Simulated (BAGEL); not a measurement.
# CH3F2OSi (SMILES FC(F)O[SiH2]): ROHF/def2-SVP (density fitting with qzvpp-jkfit)

Aim: the energy change on altering one bond length of CH3F2OSi at ROHF/def2-SVP (density fitting with qzvpp-jkfit), from 2 runs. 

The results are computed with BAGEL 1.2.2.

2 further runs of the same task are left out: 2 set aside as unsound or not needed.

## Step 1: The molecule

CH3F2OSi has 8 atoms, charge 0, and is taken as a doublet. SMILES: `FC(F)O[SiH2]`. Geometry: relaxed at GFN2-xTB. This is one conformer, not always the lowest.

Bond lengths: F1–C2 1.360 Å, C2–F3 1.359 Å, C2–O4 1.318 Å, O4–Si5 1.671 Å, C2–H6 1.102 Å, Si5–H7 1.453 Å, Si5–H8 1.452 Å. Angles: F1–C2–F3 104.3°, F1–C2–O4 112.2°, F3–C2–O4 112.2°, C2–O4–Si5 124.6°, F1–C2–H6 107.9°, F3–C2–H6 107.8°, O4–C2–H6 112.0°, O4–Si5–H7 109.3°, O4–Si5–H8 109.3°, H7–Si5–H8 117.0°.

## Step 2: The energy at ROHF/def2-SVP (density fitting with qzvpp-jkfit)

Contents of input.json:

```json
{ "bagel": [

{
  "title": "molecule",
  "basis": "svp",
  "df_basis": "qzvpp-jkfit",
  "angstrom": "true",
  "geometry": [
    { "atom": "F", "xyz": [   -0.742380,   -0.027610,    1.508330 ] },
    { "atom": "C", "xyz": [    0.495760,   -0.074510,    0.948240 ] },
    { "atom": "F", "xyz": [    0.843410,    1.230120,    0.789810 ] },
    { "atom": "O", "xyz": [    0.501220,   -0.733530,   -0.192590 ] },
    { "atom": "Si", "xyz": [   -0.428250,   -0.335170,   -1.522540 ] },
    { "atom": "H", "xyz": [    1.184090,   -0.518660,    1.685840 ] },
    { "atom": "H", "xyz": [   -1.833240,   -0.506560,   -1.195530 ] },
    { "atom": "H", "xyz": [   -0.020600,    0.965910,   -2.021550 ] }
  ]
},
{
  "title": "rohf",
  "nopen": 1
},
{
  "title": "print",
  "file": "orbitals.molden",
  "orbitals": "true"
}

]}
```

Started as:

```
$ BAGEL_NUM_THREADS=1 BAGEL input.json > input.out
```

Log:

```text
* using 1 threads per process

  ===============================================================
  ===============================================================

  *** Geometry ***

  { "atom" : "F", "xyz" : [     -1.402895,     -0.052175,      2.850331 ] },
  { "atom" : "C", "xyz" : [      0.936851,     -0.140803,      1.791914 ] },
  { "atom" : "F", "xyz" : [      1.593814,      2.324590,      1.492525 ] },
  { "atom" : "O", "xyz" : [      0.947169,     -1.386171,     -0.363942 ] },
  { "atom" : "Si", "xyz" : [     -0.809275,     -0.633380,     -2.877184 ] },
  { "atom" : "H", "xyz" : [      2.237606,     -0.980125,      3.185776 ] },
  { "atom" : "H", "xyz" : [     -3.464322,     -0.957260,     -2.259224 ] },
  { "atom" : "H", "xyz" : [     -0.038928,      1.825305,     -3.820176 ] },

  Number of auxiliary basis functions:      488

  Since a DF basis is specified, we compute 2- and 3-index integrals:
    o Being stored without compression. Storage requirement is 0.031 GB

  Number of basis functions:       89
  Number of electrons      :       49

    * METHOD: MOLECULE                             0.20

  *** Open-shell HF ***

  === Nuclear Repulsion ===
   244.8751470763

      * DIIS with orbital gradients will be used.

  === ROHF iteration (svp) ===
      0       -601.69657989          0.03805912           0.12
      1       -601.87055251          0.02328377           0.12
      2       -601.91833525          0.01324260           0.12
      3       -601.94180190          0.00096913           0.13
      4       -601.94221705          0.00024426           0.13
      5       -601.94229744          0.00011463           0.13
      6       -601.94231108          0.00003146           0.13
      7       -601.94231811          0.00000975           0.12
      8       -601.94232004          0.00000334           0.12
      9       -601.94232047          0.00000120           0.12
     10       -601.94232064          0.00000054           0.12
     11       -601.94232067          0.00000025           0.12
     12       -601.94232068          0.00000009           0.12
     13       -601.94232068          0.00000005           0.12
     14       -601.94232068          0.00000002           0.12
     15       -601.94232068          0.00000001           0.12
    * SCF iteration converged.

    * S^2 (ROHF) is 0.7500

    * Permanent dipole moment:
           (   -0.107948,     0.362295,     0.389415) a.u.

    * METHOD: ROHF                                 2.15

    * METHOD: PRINT                                0.01

  ===============================================================
```

Wall time 2.5 s (1 thread of Arm Neoverse V2, shared host); peak memory 0.13 GiB.

## Step 3: The distorted shape, same level

Contents of input.json:

```json
{ "bagel": [

{
  "title": "molecule",
  "basis": "svp",
  "df_basis": "qzvpp-jkfit",
  "angstrom": true,
  "geometry": [
    { "atom": "F", "xyz": [      -1.231569,      -1.588934,       2.107153 ] },
    { "atom": "C", "xyz": [       0.006571,      -1.635834,       1.547063 ] },
    { "atom": "F", "xyz": [       0.354221,      -0.331204,       1.388633 ] },
    { "atom": "O", "xyz": [       0.012031,      -2.294854,       0.406233 ] },
    { "atom": "Si", "xyz": [      -0.917439,      -1.896494,      -0.923717 ] },
    { "atom": "H", "xyz": [       0.694901,      -2.079984,       2.284663 ] },
    { "atom": "H", "xyz": [      -2.322429,      -2.067884,      -0.596707 ] },
    { "atom": "H", "xyz": [      -0.020600,       0.965910,      -2.021550 ] }
  ]
},

{ "title": "rohf", "nopen": 1 },

{ "title": "print", "file": "orbitals.molden", "orbitals": true }

]}
```

Started as:

```
$ BAGEL_NUM_THREADS=1 BAGEL input.json > input.out
```

Log:

```text
* using 1 threads per process

  ===============================================================
  ===============================================================

  *** Geometry ***

  { "atom" : "F", "xyz" : [     -2.327328,     -3.002650,      3.981942 ] },
  { "atom" : "C", "xyz" : [      0.012417,     -3.091278,      2.923525 ] },
  { "atom" : "F", "xyz" : [      0.669381,     -0.625885,      2.624136 ] },
  { "atom" : "O", "xyz" : [      0.022735,     -4.336646,      0.767669 ] },
  { "atom" : "Si", "xyz" : [     -1.733708,     -3.583854,     -1.745572 ] },
  { "atom" : "H", "xyz" : [      1.313173,     -3.930600,      4.317387 ] },
  { "atom" : "H", "xyz" : [     -4.388755,     -3.907734,     -1.127613 ] },
  { "atom" : "H", "xyz" : [     -0.038928,      1.825305,     -3.820176 ] },

  Number of auxiliary basis functions:      488

  Since a DF basis is specified, we compute 2- and 3-index integrals:
    o Being stored without compression. Storage requirement is 0.031 GB

  Number of basis functions:       89
  Number of electrons      :       49

    * METHOD: MOLECULE                             0.19

  *** Open-shell HF ***

  === Nuclear Repulsion ===
   240.4488759476

      * DIIS with orbital gradients will be used.

  === ROHF iteration (svp) ===
      0       -601.49062958          0.03893543           0.13
      1       -601.70875190          0.02400575           0.12
      2       -601.78143707          0.01374189           0.12
      3       -601.81895439          0.00280808           0.12
      4       -601.83323694          0.00142829           0.12
      5       -601.83689218          0.00036274           0.12
      6       -601.83737771          0.00010947           0.12
      7       -601.83735970          0.00003875           0.12
      8       -601.83735753          0.00001406           0.12
      9       -601.83735834          0.00000511           0.12
     10       -601.83735976          0.00000303           0.13
     11       -601.83735979          0.00000170           0.14
     12       -601.83735987          0.00000048           0.14
     13       -601.83735978          0.00000017           0.14
     14       -601.83735977          0.00000008           0.13
     15       -601.83735977          0.00000003           0.12
     16       -601.83735977          0.00000001           0.12
    * SCF iteration converged.

    * S^2 (ROHF) is 0.7500

    * Permanent dipole moment:
           (    0.011633,     0.459466,    -0.106413) a.u.

    * METHOD: ROHF                                 2.31

    * METHOD: PRINT                                0.01

  ===============================================================
```

It took 2.7 s on 1 thread of Arm Neoverse V2, shared host; peak memory 0.12 GiB.

## Step 4: Results

Level: ROHF/def2-SVP (density fitting with qzvpp-jkfit).

| quantity | value |
| --- | --- |
| first shape: total energy | -601.94232 Eh |
| first shape: dipole moment | 1.38 D |
| first shape: ⟨S²⟩ | 0.750 |
| distorted shape: total energy | -601.83736 Eh |
| distorted shape: dipole moment | 1.20 D |
| distorted shape: ⟨S²⟩ | 0.750 |
| energy change with the Si5–H8 bond stretched from 1.452 to 3.194 Å | 2.856 eV |

What this shows: With the Si5–H8 bond stretched from 1.452 to 3.194 Å the energy rises by 2.86 eV (66 kcal/mol). The first shape isn't relaxed at this level, so the change isn't measured from a minimum.
